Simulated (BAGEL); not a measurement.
# BSiH3Cl2 (BCl2(SiH3)) at HF/cc-pVDZ (density fitting with qzvpp-jkfit)

Aim: the vertical singlet–triplet gap of BSiH3Cl2 (BCl2(SiH3)) at HF/cc-pVDZ (density fitting with qzvpp-jkfit), from 2 runs. 

Program for the calculation: BAGEL 1.2.2.

27 further runs of the same task are left out: 2 that didn't finish, 25 set aside as unsound or not needed.

## 1. The system as given

The species is BSiH3Cl2 (7 atoms), meant as a singlet with charge 0. SMILES: `[SiH3]B(Cl)Cl`. The coordinates come from a GFN2-xTB relaxation.

Bond lengths: B1–Cl2 1.723 Å, B1–Cl3 1.722 Å, B1–Si4 1.995 Å, Si4–H5 1.465 Å, Si4–H6 1.465 Å, Si4–H7 1.467 Å. Angles: Cl2–B1–Cl3 116.4°, Cl2–B1–Si4 121.7°, Cl3–B1–Si4 121.9°, B1–Si4–H5 112.4°, B1–Si4–H6 112.3°, B1–Si4–H7 111.2°, H5–Si4–H6 107.4°, H5–Si4–H7 106.6°, H6–Si4–H7 106.6°.

## 2. A single-point energy at HF/cc-pVDZ (density fitting with qzvpp-jkfit)

File input.json:

```json
{ "bagel": [

{
  "title": "molecule",
  "basis": "cc-pvdz.json",
  "df_basis": "qzvpp-jkfit",
  "angstrom": "true",
  "geometry": [
    { "atom": "B", "xyz": [    0.554390,    0.967680,    0.012110 ] },
    { "atom": "Cl", "xyz": [    2.276820,    1.023870,    0.033760 ] },
    { "atom": "Cl", "xyz": [   -0.259470,    2.484680,   -0.035890 ] },
    { "atom": "Si", "xyz": [   -0.439010,   -0.762310,    0.007960 ] },
    { "atom": "H", "xyz": [   -1.760140,   -0.648710,    0.630900 ] },
    { "atom": "H", "xyz": [    0.287620,   -1.822410,    0.711320 ] },
    { "atom": "H", "xyz": [   -0.660210,   -1.242790,   -1.360160 ] }
  ]
},
{
  "title": "hf",
  "charge": 0
},
{
  "title": "print",
  "file": "orbitals.molden",
  "orbitals": "true"
}

]}
```

The basis set cc-pVDZ is read from a file made from the Basis Set Exchange's data (not shown).

On the command line:

```
BAGEL_NUM_THREADS=1 BAGEL input.json > input.out
```

Standard output:

```text
* using 1 threads per process

  ===============================================================
  ===============================================================

  *** Geometry ***

  { "atom" : "B", "xyz" : [      1.047645,      1.828650,      0.022885 ] },
  { "atom" : "Cl", "xyz" : [      4.302566,      1.934834,      0.063797 ] },
  { "atom" : "Cl", "xyz" : [     -0.490327,      4.695365,     -0.067822 ] },
  { "atom" : "Si", "xyz" : [     -0.829609,     -1.440557,      0.015042 ] },
  { "atom" : "H", "xyz" : [     -3.326183,     -1.225884,      1.192228 ] },
  { "atom" : "H", "xyz" : [      0.543523,     -3.443856,      1.344200 ] },
  { "atom" : "H", "xyz" : [     -1.247616,     -2.348533,     -2.570330 ] },

  Number of auxiliary basis functions:      513

  Since a DF basis is specified, we compute 2- and 3-index integrals:
    o Being stored without compression. Storage requirement is 0.028 GB

  Number of basis functions:       83
  Number of electrons      :       56

    * METHOD: MOLECULE                             0.27

  *** RHF ***

  === Nuclear Repulsion ===
   232.7810375599

      * DIIS with orbital gradients will be used.

  === RHF iteration (cc-pvdz.json) ===
      0      -1234.36799538          0.00662168           0.10
      1      -1234.43022550          0.00251311           0.09
      2      -1234.43597717          0.00097143           0.09
      3      -1234.43688041          0.00021729           0.09
      4      -1234.43691623          0.00004503           0.09
      5      -1234.43691942          0.00001100           0.09
      6      -1234.43691958          0.00000251           0.09
      7      -1234.43691959          0.00000093           0.09
      8      -1234.43691959          0.00000028           0.09
      9      -1234.43691959          0.00000012           0.09
     10      -1234.43691959          0.00000003           0.10
     11      -1234.43691959          0.00000001           0.09
    * SCF iteration converged.

    * Permanent dipole moment:
           (    0.100984,     0.168160,    -0.008654) a.u.

    * METHOD: HF                                   1.30

    * METHOD: PRINT                                0.02

  ===============================================================
```

Wall time 1.7 s (1 thread of Arm Neoverse V1, shared host); peak memory 0.13 GiB.

## 3. The triplet at the same level

File hf.json:

```json
{ "bagel": [

{
  "title": "molecule",
  "basis": "cc-pvdz.json",
  "df_basis": "qzvpp-jkfit",
  "angstrom": true,
  "geometry": [
    { "atom": "B", "xyz": [       0.554390,       0.967680,       0.012110 ] },
    { "atom": "Cl", "xyz": [       2.276820,       1.023870,       0.033760 ] },
    { "atom": "Cl", "xyz": [      -0.259470,       2.484680,      -0.035890 ] },
    { "atom": "Si", "xyz": [      -0.439010,      -0.762310,       0.007960 ] },
    { "atom": "H", "xyz": [      -1.760140,      -0.648710,       0.630900 ] },
    { "atom": "H", "xyz": [       0.287620,      -1.822410,       0.711320 ] },
    { "atom": "H", "xyz": [      -0.660210,      -1.242790,      -1.360160 ] }
  ]
},

{ "title": "uhf", "nopen": 2 },

{ "title": "print", "file": "orbitals.molden", "orbitals": true }

]}
```

The basis set cc-pVDZ is read from a file made from the Basis Set Exchange's data (not shown).

On the command line:

```
BAGEL_NUM_THREADS=1 BAGEL hf.json > hf.out
```

Standard output:

```text
* using 1 threads per process

  ===============================================================
  ===============================================================

  *** Geometry ***

  { "atom" : "B", "xyz" : [      1.047645,      1.828650,      0.022885 ] },
  { "atom" : "Cl", "xyz" : [      4.302566,      1.934834,      0.063797 ] },
  { "atom" : "Cl", "xyz" : [     -0.490327,      4.695365,     -0.067822 ] },
  { "atom" : "Si", "xyz" : [     -0.829609,     -1.440557,      0.015042 ] },
  { "atom" : "H", "xyz" : [     -3.326183,     -1.225884,      1.192228 ] },
  { "atom" : "H", "xyz" : [      0.543523,     -3.443856,      1.344200 ] },
  { "atom" : "H", "xyz" : [     -1.247616,     -2.348533,     -2.570330 ] },

  Number of auxiliary basis functions:      513

  Since a DF basis is specified, we compute 2- and 3-index integrals:
    o Being stored without compression. Storage requirement is 0.028 GB

  Number of basis functions:       83
  Number of electrons      :       56

    * METHOD: MOLECULE                             0.27

  *** Open-shell HF ***

  === Nuclear Repulsion ===
   232.7810375599

      * DIIS with orbital gradients will be used.

  === UHF iteration (cc-pvdz.json) ===
      0      -1234.20001235          0.01279835           0.20
      1      -1234.26565599          0.00481975           0.19
      2      -1234.27472649          0.00201807           0.19
      3      -1234.27739222          0.00084227           0.20
      4      -1234.27797641          0.00042068           0.19
      5      -1234.27826330          0.00013393           0.19
      6      -1234.27829796          0.00006312           0.19
      7      -1234.27830687          0.00002770           0.20
      8      -1234.27830890          0.00000846           0.20
      9      -1234.27830904          0.00000283           0.19
     10      -1234.27830908          0.00000144           0.20
     11      -1234.27830909          0.00000050           0.19
     12      -1234.27830910          0.00000024           0.19
     13      -1234.27830910          0.00000011           0.20
     14      -1234.27830910          0.00000005           0.20
     15      -1234.27830910          0.00000002           0.19
     16      -1234.27830910          0.00000001           0.19
    * SCF iteration converged.

    * S^2 (UHF) is 2.0142

    * Permanent dipole moment:
           (    0.540498,     0.933975,    -0.012373) a.u.

    * METHOD: UHF                                  3.51

    * METHOD: PRINT                                0.02

  ===============================================================
```

It took 4.2 s on 1 thread of Arm Neoverse V1, shared host; peak memory 0.13 GiB.

## 4. Results

Level: HF/cc-pVDZ (density fitting with qzvpp-jkfit).

| quantity | value |
| --- | --- |
| singlet: total energy | -1234.43692 Eh |
| singlet: dipole moment | 0.50 D |
| singlet: HOMO energy | -11.50 eV |
| singlet: LUMO energy | 1.54 eV |
| singlet: HOMO–LUMO gap | 13.04 eV |
| triplet: total energy | -1234.27831 Eh |
| triplet: dipole moment | 2.74 D |
| triplet: ⟨S²⟩ | 2.014 |
| vertical energy of the triplet above the singlet | 4.316 eV |

In words: At this shape the triplet lies 4.32 eV (100 kcal/mol) above the singlet.
